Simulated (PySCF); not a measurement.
# A gas-phase reaction: H7HfNO6Si + H3O3Sc → H8HfNO8ScSi + H2O, part 2 of 2

PySCF 2.14.0. Atoms count from 0, parts from 1. Earlier steps stand in the parts before.

### Step 5. Energies of the species: PW91/6-31+G* Hf:def2-SVP Sc:def2-SVP

The job: settings as JSON, then the geometry in Å.

```
{"job": {"kind": "react", "xc": "PW91", "basis": {"default": "6-31+G*", "Hf": "def2-SVP", "Sc": "def2-SVP"}}, "charge": 0, "multiplicity": 1}
-1 H7HfNO6Si charge 0 multiplicity 1
N     -2.739710     0.513420    -0.469440
Hf    -0.733610     0.387100    -0.534270
O     -0.408880     1.627270    -1.917230
O     -0.270800    -1.258890    -1.364110
O     -0.380540     0.172940     1.408290
Si     1.110960    -0.356560     1.303910
O      1.234420    -1.951550     0.974130
O      1.579040     0.501510    -0.086380
O      2.209850     0.026220     2.429230
H     -3.129360     0.416780     0.472000
H     -3.227580     1.295870    -0.907790
H     -1.143750     1.773080    -2.521580
H      0.402820    -1.006740    -2.010070
H      0.686970    -2.253440     0.239300
H      2.519960     0.675230    -0.187960
H      2.290200    -0.562220     3.171990

-1 H3O3Sc charge 0 multiplicity 1
O     -1.096360    -1.027060    -0.960210
Sc     0.010770     0.008970     0.009520
O      0.745890    -0.628370     1.522290
O      0.367590     1.683160    -0.551670
H     -1.631890    -1.747970    -1.290650
H      1.225980    -0.779440     2.335860
H      0.378030     2.490720    -1.065140

+1 H8HfNO8ScSi charge 0 multiplicity 1
O      2.063430     3.103850    -1.511940
Sc     2.019020     1.364260    -0.956560
O      3.050230     0.276790    -2.022690
N      1.499090     1.002830     1.028860
Hf    -0.377940     0.416870     0.725180
O     -1.366480     1.999280     0.978190
O     -0.074680     0.457010    -1.254340
O     -1.005370    -0.879750     2.194420
Si    -1.580320    -1.876670     1.125890
O     -2.351550    -3.265450     1.433010
O     -0.288300    -2.150830     0.099730
O     -2.454570    -0.852450     0.130180
H      2.497820     3.772550    -2.048030
H      3.812900     0.217210    -2.603650
H      1.575350     1.673960     1.805080
H     -0.892590     2.766030     0.631760
H     -0.178860    -0.405820    -1.682330
H     -2.692920    -3.397240     2.312010
H     -0.009450    -3.051740    -0.071470
H     -3.244830    -1.170670    -0.313280

+1 H2O charge 0 multiplicity 1
O     -0.002750     0.379370     0.001650
H     -0.770730    -0.195130     0.005790
H      0.773480    -0.184240    -0.007440
```

Level: PW91/6-31+G* Hf:def2-SVP Sc:def2-SVP reaction energy of separated species, gas phase.

The log of the run:

```text
species 1 (H7HfNO6Si)
coarse grid: 68760 points
cycle   1  E = -847.2141210396  dE = -1.089e+01  |g| = 1.942e+00  |ddm| = 8.942e+00
cycle   2  E = -843.7955917621  dE =  3.419e+00  |g| = 4.326e+00  |ddm| = 1.464e+01
cycle   3  E = -847.9471553672  dE = -4.152e+00  |g| = 7.117e-01  |ddm| = 1.361e+01
cycle   4  E = -848.0087223485  dE = -6.157e-02  |g| = 4.827e-01  |ddm| = 1.458e+00
cycle   5  E = -848.0520785724  dE = -4.336e-02  |g| = 8.566e-02  |ddm| = 5.535e-01
cycle   6  E = -848.0531140920  dE = -1.036e-03  |g| = 4.884e-02  |ddm| = 1.592e-01
cycle   7  E = -848.0535657840  dE = -4.517e-04  |g| = 1.148e-02  |ddm| = 7.148e-02
cycle   8  E = -848.0535914624  dE = -2.568e-05  |g| = 4.059e-03  |ddm| = 1.820e-02
cycle   9  E = -848.0535944184  dE = -2.956e-06  |g| = 1.276e-03  |ddm| = 5.081e-03
final grid: 143144 points
cycle  10  E = -848.0536696850  dE =  3.468e-07  |g| = 2.684e-03  |ddm| = 2.548e-02
cycle  11  E = -848.0536637870  dE =  5.898e-06  |g| = 5.955e-03  |ddm| = 8.178e-03
cycle  12  E = -848.0536711376  dE = -7.351e-06  |g| = 4.558e-04  |ddm| = 5.531e-03
cycle  13  E = -848.0536711821  dE = -4.447e-08  |g| = 1.088e-04  |ddm| = 6.113e-04
cycle  14  E = -848.0536711844  dE = -2.301e-09  |g| = 1.573e-05  |ddm| = 1.482e-04
cycle  15  E = -848.0536711844  dE = -2.683e-11  |g| = 9.475e-06  |ddm| = 3.237e-05
converged SCF energy = -848.0536711844

species 2 (H3O3Sc)
coarse grid: 30400 points
cycle   1  E = -987.4399987361  dE =  7.213e-01  |g| = 1.690e+00  |ddm| = 3.394e+00
cycle   2  E = -986.4120737728  dE =  1.028e+00  |g| = 2.706e+00  |ddm| = 8.699e+00
cycle   3  E = -988.1004734335  dE = -1.688e+00  |g| = 7.091e-01  |ddm| = 7.707e+00
cycle   4  E = -988.1307097435  dE = -3.024e-02  |g| = 6.568e-01  |ddm| = 9.273e-01
cycle   5  E = -988.2197153248  dE = -8.901e-02  |g| = 4.466e-02  |ddm| = 3.589e-01
cycle   6  E = -988.2201785774  dE = -4.633e-04  |g| = 1.114e-02  |ddm| = 4.616e-02
cycle   7  E = -988.2201778985  dE =  6.789e-07  |g| = 1.139e-02  |ddm| = 1.313e-02
cycle   8  E = -988.2202041119  dE = -2.621e-05  |g| = 3.835e-04  |ddm| = 7.231e-03
cycle   9  E = -988.2202041590  dE = -4.710e-08  |g| = 6.827e-05  |ddm| = 6.128e-04
final grid: 62784 points
cycle  10  E = -988.2202587337  dE = -4.469e-08  |g| = 1.907e-04  |ddm| = 1.488e-03
cycle  11  E = -988.2202586944  dE =  3.929e-08  |g| = 4.827e-04  |ddm| = 4.437e-04
cycle  12  E = -988.2202587409  dE = -4.648e-08  |g| = 3.420e-05  |ddm| = 3.170e-04
cycle  13  E = -988.2202587411  dE = -2.383e-10  |g| = 5.840e-06  |ddm| = 3.547e-05
converged SCF energy = -988.2202587411

species 3 (H8HfNO8ScSi)
coarse grid: 89032 points
cycle   1  E = -1757.8981650299  dE = -9.701e+00  |g| = 2.923e+00  |ddm| = 1.024e+01
cycle   2  E = -1742.6213979491  dE =  1.528e+01  |g| = 7.163e+00  |ddm| = 1.204e+02
cycle   3  E = -1755.8583266010  dE = -1.324e+01  |g| = 3.460e+00  |ddm| = 1.202e+02
cycle   4  E = -1759.5786917978  dE = -3.720e+00  |g| = 1.149e+00  |ddm| = 5.709e+00
cycle   5  E = -1759.5899518012  dE = -1.126e-02  |g| = 1.183e+00  |ddm| = 3.102e+00
cycle   6  E = -1759.8670150388  dE = -2.771e-01  |g| = 2.703e-01  |ddm| = 1.425e+00
cycle   7  E = -1759.8775081434  dE = -1.049e-02  |g| = 1.704e-01  |ddm| = 5.201e-01
cycle   8  E = -1759.8834938019  dE = -5.986e-03  |g| = 4.906e-02  |ddm| = 2.503e-01
cycle   9  E = -1759.8838400010  dE = -3.462e-04  |g| = 2.895e-02  |ddm| = 7.600e-02
cycle  10  E = -1759.8840073489  dE = -1.673e-04  |g| = 8.462e-03  |ddm| = 3.536e-02
cycle  11  E = -1759.8840228306  dE = -1.548e-05  |g| = 3.529e-03  |ddm| = 1.690e-02
cycle  12  E = -1759.8840256311  dE = -2.800e-06  |g| = 9.983e-04  |ddm| = 6.241e-03
final grid: 183976 points
cycle  13  E = -1759.8843691986  dE =  1.573e-07  |g| = 2.332e-03  |ddm| = 1.837e-02
cycle  14  E = -1759.8843624670  dE =  6.732e-06  |g| = 6.003e-03  |ddm| = 9.817e-03
cycle  15  E = -1759.8843701665  dE = -7.699e-06  |g| = 9.111e-04  |ddm| = 7.057e-03
cycle  16  E = -1759.8843703473  dE = -1.808e-07  |g| = 1.246e-04  |ddm| = 1.085e-03
cycle  17  E = -1759.8843703503  dE = -3.025e-09  |g| = 4.175e-05  |ddm| = 1.578e-04
cycle  18  E = -1759.8843703507  dE = -3.320e-10  |g| = 1.019e-05  |ddm| = 6.064e-05
converged SCF energy = -1759.8843703507

species 4 (H2O)
coarse grid: 2328 points
cycle   1  E = -76.3054425273  dE =  6.645e-02  |g| = 7.227e-01  |ddm| = 1.179e+00
cycle   2  E = -75.9017484499  dE =  4.037e-01  |g| = 1.569e+00  |ddm| = 1.406e+00
cycle   3  E = -76.4064248492  dE = -5.047e-01  |g| = 4.825e-02  |ddm| = 1.026e+00
cycle   4  E = -76.4069674001  dE = -5.426e-04  |g| = 9.922e-03  |ddm| = 4.188e-02
cycle   5  E = -76.4069866755  dE = -1.928e-05  |g| = 1.226e-03  |ddm| = 5.757e-03
cycle   6  E = -76.4069870040  dE = -3.285e-07  |g| = 7.370e-05  |ddm| = 8.595e-04
final grid: 21952 points
cycle   7  E = -76.3925834365  dE = -8.288e-06  |g| = 8.050e-04  |ddm| = 5.944e-03
cycle   8  E = -76.3925835934  dE = -1.569e-07  |g| = 3.765e-04  |ddm| = 1.150e-03
cycle   9  E = -76.3925835981  dE = -4.673e-09  |g| = 3.586e-04  |ddm| = 4.227e-04
cycle  10  E = -76.3925836223  dE = -2.420e-08  |g| = 1.143e-05  |ddm| = 2.077e-04
cycle  11  E = -76.3925836223  dE = -2.862e-11  |g| = 3.837e-07  |ddm| = 8.738e-06
converged SCF energy = -76.3925836223

Reaction energy = -1.898 kcal/mol
```

It took 2.1 min on 1 thread of Arm Neoverse V2, shared host; peak memory 0.66 GiB.

Reaction energy at this level: -1.90 kcal/mol.

### Step 6. Side by side

Energies in kcal/mol, with wall time:

```tsv
run	reaction	time
PBE0-D3(BJ)/def2-SVP	-2.95	44 s
TPSS-D3(BJ)/def2-SVP	-3.79	1.9 min
PW91/6-31+G* Hf:def2-SVP Sc:def2-SVP	-1.90	2.1 min
```

### Step 7. Outcome

The summary covers parts 1 to 2.

```
                                                quantity                                              value
                  reaction energy (PBE0-D3(BJ)/def2-SVP)                                     -2.95 kcal/mol
                     ΔH, ΔG at 298 K (xTB thermal terms)                                -3.2, +0.5 kcal/mol
range of the reaction energy over the runs of this table                            -3.79 to -1.90 kcal/mol
                                                    runs  4, of which 0 failed and 1 ended on unsound input
```

The reaction is exothermic by 3.2 kcal/mol in the gas phase; dispersion gives -2.15, and xTB itself gave 8.06 for the electronic energy (xTB energies and thermal terms come from the earlier relaxation of each species, not shown). No barrier was sought. xTB and this level differ widely in the electronic energy, so what comes from xTB (the thermal terms above all) is less safe here. The reaction energy runs from -3.79 (TPSS-D3(BJ)/def2-SVP) to -1.90 kcal/mol (PW91/6-31+G* Hf:def2-SVP Sc:def2-SVP). Some runs hold a dispersion term and some don't. Tight-binding geometries are rough for metal atoms; that holds for every run here that uses one unrelaxed.
